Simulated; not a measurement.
This script for the interaction energy of a dimer with the counterpoise correction of O₂Si, SMILES O=[Si]=O with the program through its Python package holds a mistake.

`run_dimer.py`
```python
"""Interaction energy of two O2Si molecules, with the counterpoise correction."""

import dft as az
import numpy as np

FIRST = [
    ("O", (0.6912, 1.2173, 0.5137)),
    ("Si", (-0.0007, 0.0004, -0.0002)),
    ("O", (-0.6905, -1.2177, -0.5136)),
]
SECOND = [
    ("O", (2.4804, -2.8743, -1.184)),
    ("Si", (2.175, -1.642, -1.9661)),
    ("O", (1.8671, -0.4104, -2.7482)),
]

def energy(atoms, ghosts=()):
    molecule = az.Crystal.molecule()
    for symbol, xyz in atoms:
        molecule = molecule.atom(symbol, xyz)
    calc = (
        molecule.calculation()
        .basis(gaussian="cc-pVDZ")
        .functional("PBE")
    )
    deck = calc.input()
    if ghosts:
        deck = deck.set(az.key.basis.gaussian.ghost_atoms, [{"symbol": s, "position_ang": list(xyz)} for s, xyz in ghosts])
    return az.Session.from_dict(deck).execute().report["free_energy_ev"]

# monomers in their own basis and in the basis of the dimer
direction = np.array([0.6471, -0.4888, -0.5852])
print("shift (A)   counterpoise-corrected interaction (eV)")
for shift in (-0.3, 0.0, 0.4, 1.0, 2.0):
    moved = [(s, tuple(np.round(np.array(xyz) + shift * direction, 4))) for s, xyz in SECOND]
    gain = energy(FIRST + moved) - energy(FIRST, moved) - energy(moved, FIRST)
    print(f"{shift:8.2f} {gain:14.3f}")
```

```console
$ python run_dimer.py
shift (A)   counterpoise-corrected interaction (eV)
Traceback (most recent call last):
  File "run_dimer.py", line 36, in <module>
    gain = energy(FIRST + moved) - energy(FIRST, moved) - energy(moved, FIRST)
           ~~~~~~^^^^^^^^^^^^^^^
  File "run_dimer.py", line 29, in energy
    return az.Session.from_dict(deck).execute().report["free_energy_ev"]
           ^^^^^^^^^^^^^^^^^^^^^^^^^^^^^^^^^^
AttributeError: 'dft.Session' object has no attribute 'execute'
$ echo $?
1
```

Why does it end like this?

The fault: a session has to be planned before it's executed. Mended:

```diff
--- before
+++ after
@@ -28,3 +28,3 @@
         deck = deck.set(az.key.basis.gaussian.ghost_atoms, [{"symbol": s, "position_ang": list(xyz)} for s, xyz in ghosts])
-    return az.Session.from_dict(deck).execute().report["free_energy_ev"]
+    return az.Session.from_dict(deck).plan().execute().report["free_energy_ev"]
```

With that change:

```console
$ python run_dimer.py
shift (A)   counterpoise-corrected interaction (eV)
   -0.30         -0.108
    0.00         -0.075
    0.40         -0.042
    1.00         -0.016
    2.00         -0.001
```

What to keep in mind:
- The dimer is a generated trial pose of unrelaxed monomers, not a minimum, so the figure is no binding energy, and the basis set is small.
- This level lacks the dispersion part of the attraction (electrostatics and induction are there), which can decide the sign where the interaction is weak.
- Wall time of the script: 21 s on 1 thread of Arm Neoverse V2, with other jobs on the host, peak memory 0.2 GiB.
